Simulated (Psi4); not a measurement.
# B3LYP/def2-SVP (core potential, sweep point 1) run of InPH4O (SMILES O[PH][InH2])

Aim: the energy change on altering one bond length of InPH4O at B3LYP/def2-SVP (core potential, sweep point 1), from 2 runs. 

The results are computed with Psi4 1.11.

## Step 1: The molecule

The species is InPH4O (7 atoms), meant as a singlet with charge 0. SMILES: `O[PH][InH2]`. The shape is that of a PBE0-D4/def2-TZVP optimisation. This is one conformer, not always the lowest.

Bond lengths: O1–P2 1.670 Å, P2–In3 2.503 Å, O1–H4 0.960 Å, P2–H5 1.430 Å, In3–H6 1.723 Å, In3–H7 1.728 Å. Angles: O1–P2–In3 100.9°, O1–P2–H5 100.1°, In3–P2–H5 92.3°, P2–O1–H4 109.0°, P2–In3–H6 120.5°, P2–In3–H7 117.4°, H6–In3–H7 122.0°.

## Step 2: The energy at B3LYP/def2-SVP (core potential, sweep point 1)

The input, job.inp:

```
memory 1600 mb

molecule geom {
  0 1
  O     -1.844500     0.146900     0.079200
  P     -0.622800    -0.370000    -0.935500
  In     1.396900     0.365900     0.345900
  H     -2.634300     0.311800    -0.441900
  H     -0.483700    -1.722100    -0.492200
  H      1.278200     1.623200     1.518000
  H      2.910100    -0.355700    -0.073500
  symmetry c1
}

set {
  puream true
  scf_type pk
  dft_radial_points 99
  dft_spherical_points 590
}

result, w = energy("b3lyp/def2-SVP", return_wfn=True)
```

Command:

```bash
psi4 -i job.inp -o job.out -n 1
```

job.out:

```text
[...]
    !!!  WARNING: ECP capability is in beta. Please check occupations closely.  !!!
[...]
  Running in c1 symmetry.
[...]
  Nuclear repulsion =  173.838427949718067
[...]
  Multiplicity = 1
[...]
  Nalpha       = 24
  Nbeta        = 24
[...]
    Number of basis functions: 78
[...]
   @RKS iter   1:  -608.83913208248612   -9.36941e-01   7.86087e-03 ADIIS/DIIS
[...]
   @RKS iter   8:  -609.00450498692680   -9.14562e-08   8.34841e-07 DIIS
[...]
    Orbital Energies [Eh]
    ---------------------
    Doubly Occupied:
       1A    -77.072732     2A    -19.139128     3A     -6.568199
       4A     -4.735995     5A     -4.732047     6A     -4.729624
       7A     -4.674842     8A     -3.083598     9A     -3.073494
      10A     -3.072266    11A     -1.001980    12A     -0.771321
      13A     -0.765267    14A     -0.763403    15A     -0.762625
      16A     -0.762048    17A     -0.617772    18A     -0.477290
      19A     -0.424097    20A     -0.399821    21A     -0.354779
      22A     -0.292399    23A     -0.274265    24A     -0.226585
[...]
  @RKS Final Energy:  -609.00450498692680
   => Energetics <=
    Nuclear Repulsion Energy =            173.8384279497180671
    One-Electron Energy =               -1259.3394040148018576
    Two-Electron Energy =                 517.0263614802945540
    DFT Exchange-Correlation Energy =     -40.5298904021376458
    Empirical Dispersion Energy =           0.0000000000000000
    VV10 Nonlocal Energy =                  0.0000000000000000
    Total Energy =                       -609.0045049869268041
[...]
 Multipole Moments:
 ------------------------------------------------------------------------------------
     Multipole            Electronic (a.u.)      Nuclear  (a.u.)        Total (a.u.)
 ------------------------------------------------------------------------------------
 L = 1.  Multiply by 2.5417464519 to convert [e a0] to [Debye]
 Dipole X            :         49.5273672          -49.7509560           -0.2235889
 Dipole Y            :         11.9118284          -11.9436085           -0.0317800
 Dipole Z            :         17.2546486          -17.4908515           -0.2362029
 Magnitude           :                                                    0.3267932
[...]
```

Run time: 6.6 s. Hardware: 1 thread of Intel Xeon 6975P-C (Granite Rapids), shared host; peak memory 0.97 GiB.

## Step 3: The distorted shape

The input, job.dat:

```
memory 1.6 GB

molecule {
  O     -1.749539    -0.858947    -0.858486
  P     -0.527839    -1.375847    -1.873186
  In     1.491861    -0.639947    -0.591786
  H     -2.539339    -0.694047    -1.379586
  H     -0.388739    -2.727947    -1.429886
  H      1.278200     1.623200     1.518000
  H      3.005061    -1.361547    -1.011186
  symmetry c1
}

set {
  basis def2-SVP
  puream true
  scf_type pk
  dft_radial_points 99
  dft_spherical_points 590
}

result, w = energy("b3lyp", return_wfn=True)
```

Command:

```bash
psi4 job.dat job.out -n 1
```

job.out:

```text
[...]
    !!!  WARNING: ECP capability is in beta. Please check occupations closely.  !!!
[...]
  Running in c1 symmetry.
[...]
  Nuclear repulsion =  170.145907393159916
[...]
  Multiplicity = 1
[...]
  Nalpha       = 24
  Nbeta        = 24
[...]
    Number of basis functions: 78
[...]
   @RKS iter   1:  -608.73451576579964   -9.50059e-01   7.97721e-03 DIIS/ADIIS
[...]
   @RKS iter   9:  -608.91007532010985   -3.35885e-07   9.63890e-07 DIIS
[...]
    Orbital Energies [Eh]
    ---------------------
    Doubly Occupied:
       1A    -77.099379     2A    -19.157141     3A     -6.594669
       4A     -4.762022     5A     -4.758683     6A     -4.756282
       7A     -4.698670     8A     -3.105819     9A     -3.099107
      10A     -3.095951    11A     -1.019731    12A     -0.792752
      13A     -0.788888    14A     -0.787465    15A     -0.785981
      16A     -0.782158    17A     -0.639015    18A     -0.496579
      19A     -0.427722    20A     -0.417563    21A     -0.366724
      22A     -0.294060    23A     -0.257674    24A     -0.214605
[...]
  @RKS Final Energy:  -608.91007532010985
   => Energetics <=
    Nuclear Repulsion Energy =            170.1459073931599164
    One-Electron Energy =               -1250.9799015574467376
    Two-Electron Energy =                 512.3630573183799015
    DFT Exchange-Correlation Energy =     -40.4391384742028563
    Empirical Dispersion Energy =           0.0000000000000000
    VV10 Nonlocal Energy =                  0.0000000000000000
    Total Energy =                       -608.9100753201098541
[...]
 Multipole Moments:
 ------------------------------------------------------------------------------------
     Multipole            Electronic (a.u.)      Nuclear  (a.u.)        Total (a.u.)
 ------------------------------------------------------------------------------------
 L = 1.  Multiply by 2.5417464519 to convert [e a0] to [Debye]
 Dipole X            :         49.4773195          -49.8780807           -0.4007612
 Dipole Y            :          9.6673036          -10.5970767           -0.9297732
 Dipole Z            :         15.1037710          -16.2355672           -1.1317962
 Magnitude           :                                                    1.5185685
[...]
```

It took 6.6 s on 1 thread of Intel Xeon 6975P-C (Granite Rapids), shared host; peak memory 0.94 GiB.

## Step 4: Summary of results

At B3LYP/def2-SVP (core potential, sweep point 1):

| quantity | value |
| --- | --- |
| first shape: total energy | -609.00450 Eh |
| first shape: dipole moment | 0.83 D |
| first shape: HOMO energy | -6.17 eV |
| first shape: LUMO energy | -1.96 eV |
| first shape: HOMO–LUMO gap | 4.20 eV |
| distorted shape: total energy | -608.91008 Eh |
| distorted shape: dipole moment | 3.86 D |
| distorted shape: HOMO energy | -5.84 eV |
| distorted shape: LUMO energy | -3.04 eV |
| distorted shape: HOMO–LUMO gap | 2.80 eV |
| energy change with the In3–H6 bond stretched from 1.723 to 3.101 Å | 2.570 eV |

In words: With the In3–H6 bond stretched from 1.723 to 3.101 Å the energy rises by 2.57 eV (248 kJ/mol). The first shape isn't relaxed at this level, so the change isn't measured from a minimum. A restricted reference can't describe the breaking bond well at this length.
